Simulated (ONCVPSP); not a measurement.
# Pseudopotential generation for Er: ONCV, LDA (Perdew-Wang 92)

Aim: build the potential from the settings below, then test how well it stands in for the atom: other configurations, scattering, ghost states and the plane-wave cutoff that it needs.

Method: ONCVPSP 4.0.1, LDA (Perdew-Wang 92), scalar-relativistic.

### Step 1. The atom and the settings

The settings as typed:

```json
{"element": "erbium (Er, Z = 68)", "type": "optimised norm-conserving Vanderbilt (ONCV)", "frozen core": "[Kr] 4d10", "valence charge": "22", "reference configuration": "4f12 5s2 5p6 6s1.5 (charge +0.5)", "partial waves": "5s+6s: rc 1.80 bohr, ncon 4, nbas 8, qcut 5.2 1/bohr, 2 projectors; 5p: rc 1.95 bohr, ncon 3, nbas 8, qcut 7.4 1/bohr, 3 projectors, debl 3.8 Ha; d scattering state at 0.46 Ha: rc 1.50 bohr, ncon 3, nbas 7, qcut 6.3 1/bohr, 2 projectors, debl 1.2 Ha; 4f: rc 1.20 bohr, ncon 4, nbas 9, qcut 13.6 1/bohr, 2 projectors, debl 1.1 Ha", "local potential": "polynomial inside 1.00 bohr (lpopt 5, dvloc0 1 Ha)", "core correction": "not asked for"}
```

An earlier all-electron run gives the scale for the radii.

All-electron outer shells of the reference configuration (LDA (PZ), scalar-relativistic, ld1.x):

```tsv
shell	level (eV)	outermost node (bohr)	outermost maximum (bohr)
5s	-55.23	0.60	1.11
5p	-29.73	0.65	1.28
6s	-6.58	1.51	3.22
4f	-6.53	–	0.51
5d	-3.86	0.73	2.05
6p	-3.31	1.85	4.34
```

### Step 2. Generating the potential

File Er.dat:

```
# ATOM AND REFERENCE CONFIGURATION
# atsym  z   nc   nv     iexc    psfile
  Er 68.00    9    4  -001012      upf
#
#   n    l    f
    1    0    2.00
    2    0    2.00
    2    1    6.00
    3    0    2.00
    3    1    6.00
    3    2   10.00
    4    0    2.00
    4    1    6.00
    4    2   10.00
    4    3   12.00
    5    0    2.00
    5    1    6.00
    6    0    1.50
#
# PSEUDOPOTENTIAL AND OPTIMIZATION
# lmax
    3
#
#   l,   rc,      ep,       ncon, nbas, qcut
    0    1.80    0.00    4    8    5.20
    1    1.95    0.00    3    8    7.40
    2    1.50    0.46    3    7    6.30
    3    1.20    0.00    4    9   13.60
#
# LOCAL POTENTIAL
# lloc, lpopt,  rc(5),   dvloc0
    4    5    1.00    1.00
#
# VANDERBILT-KLEINMAN-BYLANDER PROJECTORs
# l, nproj, debl
    0    2    0.60
    1    3    3.80
    2    2    1.20
    3    2    1.10
#
# MODEL CORE CHARGE
# icmod, fcfact, rcfact
    0    0.00    0.00
#
# LOG DERIVATIVE ANALYSIS
# epsh1, epsh2, depsh
   -4.00    5.00    0.02
#
# OUTPUT GRID
# rlmax, drl
    6.00    0.01
#
# TEST CONFIGURATIONS
# ncnf
    4
# nvcnf
#   n    l    f
    4
    4    3   12.00
    5    0    2.00
    5    1    6.00
    6    0    2.00
#
    4
    4    3   12.00
    5    0    2.00
    5    1    6.00
    6    0    1.00
#
    4
    4    3   12.00
    5    0    2.00
    5    1    6.00
    6    0    0.00
#
    4
    4    3   12.00
    5    0    2.00
    5    1    5.00
    6    0    2.00
#
```

Command:

```sh
oncvpsp.x < Er.dat > Er.out
```

Output in Er.out (without the consistency checks and plot data):

```text
ONCVPSP  (Optimized Norm-Conservinng Vanderbilt PSeudopotential)
scalar-relativistic version 4.0.1

#   n    l    f        energy (Ha)
    1    0    2.00    -2.1067891E+03
    2    0    2.00    -3.5406967E+02
    2    1    6.00    -3.1329359E+02
    3    0    2.00    -7.9402840E+01
    3    1    6.00    -6.7000760E+01
    3    2   10.00    -5.1449601E+01
    4    0    2.00    -1.5733925E+01
    4    1    6.00    -1.1653174E+01
    4    2   10.00    -6.1875738E+00
    4    3   12.00    -2.4018838E-01
    5    0    2.00    -2.0298816E+00
    5    1    6.00    -1.0927009E+00
    6    0    1.50    -2.4155773E-01

Reference configufation results
  iterations    35
  all-electron total energy (Ha)   -1.30780135D+04

Begin loop to  construct optimized pseudo wave functions
and semi-local pseudopoentials for all angular momenta

Calculating optimized projector #   1

 for l=   0

    Fraction of norm inside rc  0.898333
    Optimizing pswf for qcut=   5.19 a_B^-1,  ecut=  13.46 Ha
    Residual kinetic energy error=  4.67D-04 Ha

    Energy error per electron        Cutoff
         Ha          eV             Ha
         0.01000     0.27211        8.92
         0.00100     0.02721       12.27
         0.00010     0.00272       43.12
         0.00001     0.00027       57.24

Calculating optimized projector #   2

 for l=   0

    Fraction of norm inside rc  0.043846
    Optimizing pswf for qcut=   5.19 a_B^-1,  ecut=  13.46 Ha
    Residual kinetic energy error=  1.86D-04 Ha

    Energy error per electron        Cutoff
         Ha          eV             Ha
         0.01000     0.27211        5.39
         0.00100     0.02721       10.99
         0.00010     0.00272       14.81
         0.00001     0.00027       39.78

   Wellstate for l =  1  n =  7
     eigenvalue =   2.7073
     asymptotic potential =   3.2073
     half-point radius =  3.0521

   Wellstate for l =  1  n =  9
     eigenvalue =   6.5073
     asymptotic potential =   7.0073
     half-point radius =  3.5096

Calculating optimized projector #   1

 for l=   1

    Fraction of norm inside rc  0.819728
    Optimizing pswf for qcut=   7.39 a_B^-1,  ecut=  27.33 Ha
    Residual kinetic energy error=  1.24D-07 Ha

    Energy error per electron        Cutoff
         Ha          eV             Ha
         0.01000     0.27211        6.10
         0.00100     0.02721       15.15
         0.00010     0.00272       19.36
         0.00001     0.00027       22.49

Calculating optimized projector #   2

 for l=   1

    Fraction of norm inside rc  0.153432
    Optimizing pswf for qcut=   7.39 a_B^-1,  ecut=  27.33 Ha
    Residual kinetic energy error=  5.36D-06 Ha

    Energy error per electron        Cutoff
         Ha          eV             Ha
         0.01000     0.27211       10.64
         0.00100     0.02721       18.31
         0.00010     0.00272       23.15
         0.00001     0.00027       26.72

Calculating optimized projector #   3

 for l=   1

    Fraction of norm inside rc  0.085292
    Optimizing pswf for qcut=   7.39 a_B^-1,  ecut=  27.33 Ha
    Residual kinetic energy error=  4.91D-05 Ha

    Energy error per electron        Cutoff
         Ha          eV             Ha
         0.01000     0.27211       15.81
         0.00100     0.02721       20.75
         0.00010     0.00272       25.94
         0.00001     0.00027       46.21

WARNING wellstate: moderately localized bound state found for n= 5 l=  2
WARNING scattering state with energy  0.05000000
WARNING will be used for the first projector

   Wellstate for l =  2  n =  6
     eigenvalue =   0.0500
     asymptotic potential =   0.5500
     half-point radius = 14.5084

   Wellstate for l =  2  n =  6
     eigenvalue =   1.2500
     asymptotic potential =   1.7500
     half-point radius =  3.2199

Calculating optimized projector #   1

 for l=   2

    Fraction of norm inside rc  0.039914
    Optimizing pswf for qcut=   6.30 a_B^-1,  ecut=  19.86 Ha
    Residual kinetic energy error=  1.44D-06 Ha

    Energy error per electron        Cutoff
         Ha          eV             Ha
         0.01000     0.27211        5.23
         0.00100     0.02721        8.21
         0.00010     0.00272       10.66
         0.00001     0.00027       13.09

Calculating optimized projector #   2

 for l=   2

    Fraction of norm inside rc  0.154163
    Optimizing pswf for qcut=   6.30 a_B^-1,  ecut=  19.86 Ha
    Residual kinetic energy error=  2.59D-04 Ha

    Energy error per electron        Cutoff
         Ha          eV             Ha
         0.01000     0.27211        8.24
         0.00100     0.02721       11.53
         0.00010     0.00272       70.14
         0.00001     0.00027      138.26

   Wellstate for l =  3  n =  5
     eigenvalue =   0.8598
     asymptotic potential =   1.3598
     half-point radius =  3.5787

Calculating optimized projector #   1

 for l=   3

    Fraction of norm inside rc  0.831604
    Optimizing pswf for qcut=  13.60 a_B^-1,  ecut=  92.53 Ha
    Residual kinetic energy error=  1.06D-04 Ha

    Energy error per electron        Cutoff
         Ha          eV             Ha
         0.01000     0.27211       74.21
         0.00100     0.02721       83.55
         0.00010     0.00272       95.68

Calculating optimized projector #   2

 for l=   3

    Fraction of norm inside rc  0.049800
    Optimizing pswf for qcut=  13.60 a_B^-1,  ecut=  92.53 Ha
    Residual kinetic energy error=  2.16D-05 Ha

    Energy error per electron        Cutoff
         Ha          eV             Ha
         0.01000     0.27211       65.42
         0.00100     0.02721       77.89
         0.00010     0.00272       86.86
         0.00001     0.00027      106.28

Construct Vanderbilt / Kleinmman-Bylander projectors

B matrix Hermiticity error, ll=   0
   1   2    1.6942E-04

  Orthonormal projector coefficients  1.5322E+01  1.8146E+00

B matrix Hermiticity error, ll=   1
   1   2   -4.5598E-04
   1   3   -5.8327E-04
   2   3   -3.1342E-04

  Orthonormal projector coefficients  1.5104E+01  2.9464E+00  2.9932E-01

B matrix Hermiticity error, ll=   2
   1   2   -4.5989E-05

  Orthonormal projector coefficients  7.0482E+00  1.7055E+00

B matrix Hermiticity error, ll=   3
   1   2    2.1928E-04

  Orthonormal projector coefficients -1.7940E+01 -6.2952E+00

Pseudoatom total energy -185.244060

Diagnostic tests using Vanderbilt-Kleinman-Bylander pseudopotentials
  1 or more projectors used as specified by nproj input data

   l    rcore       rmatch      e in        delta e   norm test  slope test

   0   1.8083025   1.8632065  -2.0298816   0.0000157   1.0004728   1.0004798
   0   1.8083025   1.8632065  -0.2415577   0.0000029   1.0000385   1.0000319

   1   1.9545412   2.0138853  -1.0927009   0.0000019   1.0001163   1.0001288
   1   1.9545412   2.0138853   2.7072991   0.0001097   1.0002716   1.0002716
   1   1.9545412   2.0138853   6.5072991   0.0000065   1.0005795   1.0005795

   2   1.5022205   1.5478312   0.0500000  -0.0000007   1.0000785   1.0000785
   2   1.5022205   1.5478312   1.2500000   0.0002664   1.0001776   1.0001776

   3   1.2039498   1.2405044  -0.2401884   0.0000042   1.0003517   1.0003340
   3   1.2039498   1.2405044   0.8598116   0.0000026   1.0005628   1.0005628

 Testing for bound ghosts
   n   l    E NL Schr. Eq   E Basis Diag.   E Cutoff

       0                       -2.224296     80.66  WARNING - GHOST(-)
   1   0       -2.029866       -2.029861     80.66
   2   0       -0.241555       -0.172308     80.66

   2   1       -1.092699       -1.092675    103.61

   3   2       -0.141879       -0.071946    113.53

   4   3       -0.240184       -0.236675    340.70

 Testing for highly-localized positive-energy ghosts
       l    <radius>/rc     E Basis Diag.   E Cutoff

       1        0.430657       11.070843    103.61  WARNING - GHOST(+)

Test configuration 0

   n   l     f        eae           eps        diff
   1   0  2.0000-2106.78913611
   2   0  2.0000 -354.06966680
   2   1  6.0000 -313.29358938
   3   0  2.0000  -79.40284004
   3   1  6.0000  -67.00076037
   3   2 10.0000  -51.44960111
   4   0  2.0000  -15.73392539
   4   1  6.0000  -11.65317364
   4   2 10.0000   -6.18757379
   4   3 12.0000   -0.24018838   -0.24018418    4.20D-06
   5   0  2.0000   -2.02988161   -2.02986586    1.57D-05
   5   1  6.0000   -1.09270088   -1.09269898    1.89D-06
   6   0  1.5000   -0.24155773   -0.24155487    2.86D-06

    Total energies and differences
      AE_ref= -1.30780135D+04  AE_tst= -1.30780135D+04  dif=  0.00D+00
      PS_ref= -1.85244060D+02  PS_tst= -1.85244060D+02  dif=  8.11D-10
      PSP excitation error= -8.11D-10

Test configuration 1

   n   l     f        eae           eps        diff
   1   0  2.0000-2106.67215699
   2   0  2.0000 -353.95307264
   2   1  6.0000 -313.17693370
   3   0  2.0000  -79.28682580
   3   1  6.0000  -66.88473359
   3   2 10.0000  -51.33351785
   4   0  2.0000  -15.61764808
   4   1  6.0000  -11.53680120
   4   2 10.0000   -6.07106520
   4   3 12.0000   -0.12341987   -0.12329930    1.21D-04
   5   0  2.0000   -1.91187319   -1.91205667   -1.83D-04
   5   1  6.0000   -0.97495347   -0.97504463   -9.12D-05
   6   0  2.0000   -0.14648101   -0.14650032   -1.93D-05

    Total energies and differences
      AE_ref= -1.30780135D+04  AE_tst= -1.30781108D+04  dif= -9.72D-02
      PS_ref= -1.85244060D+02  PS_tst= -1.85340761D+02  dif= -9.67D-02
      PSP excitation error= -5.38D-04

Test configuration 2

   n   l     f        eae           eps        diff
   1   0  2.0000-2106.91793409
   2   0  2.0000 -354.19782326
   2   1  6.0000 -313.42182223
   3   0  2.0000  -79.53020368
   3   1  6.0000  -67.12813921
   3   2 10.0000  -51.57705391
   4   0  2.0000  -15.86161857
   4   1  6.0000  -11.78098718
   4   2 10.0000   -6.31555633
   4   3 12.0000   -0.36842163   -0.36862119   -2.00D-04
   5   0  2.0000   -2.15957335   -2.15933301    2.40D-04
   5   1  6.0000   -1.22185042   -1.22174540    1.05D-04
   6   0  1.0000   -0.34292440   -0.34289415    3.03D-05

    Total energies and differences
      AE_ref= -1.30780135D+04  AE_tst= -1.30778674D+04  dif=  1.46D-01
      PS_ref= -1.85244060D+02  PS_tst= -1.85098158D+02  dif=  1.46D-01
      PSP excitation error=  2.12D-04

Test configuration 3

   n   l     f        eae           eps        diff
   1   0  2.0000-2107.20402776
   2   0  2.0000 -354.48193810
   2   1  6.0000 -313.70614501
   3   0  2.0000  -79.81203912
   3   1  6.0000  -67.41001563
   3   2 10.0000  -51.85913983
   4   0  2.0000  -16.14437026
   4   1  6.0000  -12.06407169
   4   2 10.0000   -6.59910254
   4   3 12.0000   -0.65246915   -0.65333403   -8.65D-04
   5   0  2.0000   -2.44743578   -2.44660348    8.32D-04
   5   1  6.0000   -1.50755623   -1.50716808    3.88D-04

    Total energies and differences
      AE_ref= -1.30780135D+04  AE_tst= -1.30774203D+04  dif=  5.93D-01
      PS_ref= -1.85244060D+02  PS_tst= -1.84651138D+02  dif=  5.93D-01
      PSP excitation error=  2.76D-04

Test configuration 4

   n   l     f        eae           eps        diff
   1   0  2.0000-2107.12782965
   2   0  2.0000 -354.39516528
   2   1  6.0000 -313.62091803
   3   0  2.0000  -79.71442801
   3   1  6.0000  -67.31268723
   3   2 10.0000  -51.76257555
   4   0  2.0000  -16.05054093
   4   1  6.0000  -11.97152989
   4   2 10.0000   -6.50799469
   4   3 12.0000   -0.55750379   -0.55753994   -3.61D-05
   5   0  2.0000   -2.34651505   -2.34516820    1.35D-03
   5   1  5.0000   -1.39072834   -1.39180175   -1.07D-03
   6   0  2.0000   -0.39944875   -0.39928115    1.68D-04

    Total energies and differences
      AE_ref= -1.30780135D+04  AE_tst= -1.30769337D+04  dif=  1.08D+00
      PS_ref= -1.85244060D+02  PS_tst= -1.84162780D+02  dif=  1.08D+00
      PSP excitation error= -1.40D-03
```

It took 8.9 s on 1 thread of Intel Xeon Platinum 8259CL at 2.50GHz, shared host.

The projector energies used in the d channel were 0.050, 1.250 Ha; the program set a typed value aside.

Partial waves on a coarse radial grid (AE all-electron, PS pseudo):

```csv
r (bohr),4f AE,4f PS
0.098,0.0979,0.0047
0.195,0.4599,0.0643
0.292,0.8245,0.2588
0.390,1.0422,0.6021
0.488,1.1151,0.9857
0.585,1.0964,1.2494
0.682,1.0317,1.3073
0.780,0.9466,1.1851
0.878,0.8570,0.9883
0.975,0.7711,0.8144
1.072,0.6914,0.6970
1.170,0.6184,0.6182
1.268,0.5531,0.5529
1.365,0.4958,0.4956
1.463,0.4446,0.4444
1.560,0.3998,0.3997
1.658,0.3599,0.3598
1.755,0.3249,0.3248
1.852,0.2940,0.2939
1.950,0.2663,0.2662
2.047,0.2419,0.2418
2.145,0.2200,0.2199
2.242,0.2006,0.2005
2.340,0.1831,0.1830
2.438,0.1674,0.1673
2.535,0.1534,0.1534
```

### Step 3. Transferability, from the output's test configurations

4 tests are set aside: for configurations with 4f electrons this program's all-electron energy can differ from that of ld1.x by tens of meV, so the printed difference can't be read as the potential's error alone.

### Step 4. Scattering by logarithmic derivatives

Taken from the files of the generation run. The phase is arctan(r·R′/R) of the radial function R, unwrapped, with energies in Ha. A pole is an energy at which the radial function vanishes at the test radius. The pseudo phase is shifted by a multiple of π to meet the all-electron one at the reference energy. Levels narrower than the energy grid can be missing from the poles. The last column is the largest difference on the grid between −0.5 and +0.5 Ha.

| channel | radius (bohr) | reference (Ha) | poles AE | poles PS | window around the reference with phases within 0.05 rad (Ha) | largest difference near zero (rad) |
| --- | --- | --- | --- | --- | --- | --- |
| s | 1.83 | -0.24 | -1.44 | -2.24, -1.44 | above -2.2 | 0.000 |
| p | 1.98 | -1.09 | -0.41 | -0.41 | the whole range | 0.000 |
| d | 1.52 | 0.05 | 4.09 | 4.00 | the whole range | 0.000 |
| f | 1.22 | -0.24 | 0.51 | 0.51 | the whole range | 0.000 |

Phases (rad) along the scan:

```csv
E (Ha),d AE,d PS,s AE,s PS
-3.98,1.247,1.239,1.189,4.330
-3.50,1.212,1.206,1.077,4.218
-3.02,1.166,1.162,0.788,3.928
-2.54,1.105,1.102,-0.324,2.813
-2.06,1.018,1.015,-1.273,-1.273
-1.58,0.884,0.882,-1.528,-1.528
-1.10,0.661,0.659,-1.648,-1.648
-0.62,0.274,0.273,-1.735,-1.735
-0.14,-0.280,-0.280,-1.821,-1.821
0.34,-0.761,-0.761,-1.931,-1.931
0.82,-1.054,-1.054,-2.111,-2.110
1.30,-1.224,-1.224,-2.479,-2.477
1.78,-1.333,-1.333,-3.242,-3.237
2.26,-1.407,-1.408,-3.942,-3.938
2.74,-1.463,-1.464,-4.261,-4.259
3.22,-1.507,-1.509,-4.415,-4.414
3.70,-1.544,-1.548,-4.504,-4.504
4.18,-1.577,-1.585,-4.562,-4.563
4.66,-1.608,-1.622,-4.604,-4.606
```

### Step 5. Convergence and ghost test

From the same output: the cutoffs (Ha) at which the residual kinetic energy of the hardest occupied pseudo-wave falls to 1 and 0.1 mHa per electron are 84 Ha and 96 Ha.

The program's own ghost test: GHOST(-) flagged for s at -60.5 eV; GHOST(+) flagged for p at 301.3 eV.

Cutoff (Ha) at which the first wave of each channel reaches a given error (Ha per electron):

```csv
error,s,p,d,f
1.0e-02,8.9,6.1,5.2,74.2
3.2e-03,10.8,11.6,6.7,79.4
1.0e-03,12.3,15.1,8.2,83.5
3.2e-04,16.4,17.5,9.5,87.6
1.0e-04,43.1,19.4,10.7,95.7
3.2e-05,51.8,21.3,11.7,236.0
```

### Step 6. What came out

```
                                                quantity               value
  cutoffs for 1 and 0.1 mHa per electron, occupied waves     84 Ha and 96 Ha
                                            bound ghosts      s at -60.53 eV
                                          GHOST(+) flags         p at 301 eV
largest phase difference near zero energy, channels read           0.000 rad
                 projector energies reset by the program  d: 0.050, 1.250 Ha
```

In words: A bound ghost (s) makes it unfit for use: electrons can fall into a state that the atom doesn't have. It counts as very hard, with 84 Ha needed at the looser tolerance. At the looser tolerance the 4f wave is the slowest; 5p needs 15 Ha. Near zero energy the phases of the channels with partial waves agree within 0.001 rad. The pseudo curves have a pole with no partner nearby in the atom's: s at -2.24 Ha. The program also flags highly localised states, GHOST(+) (p). All of this concerns the isolated atom, not yet a solid.
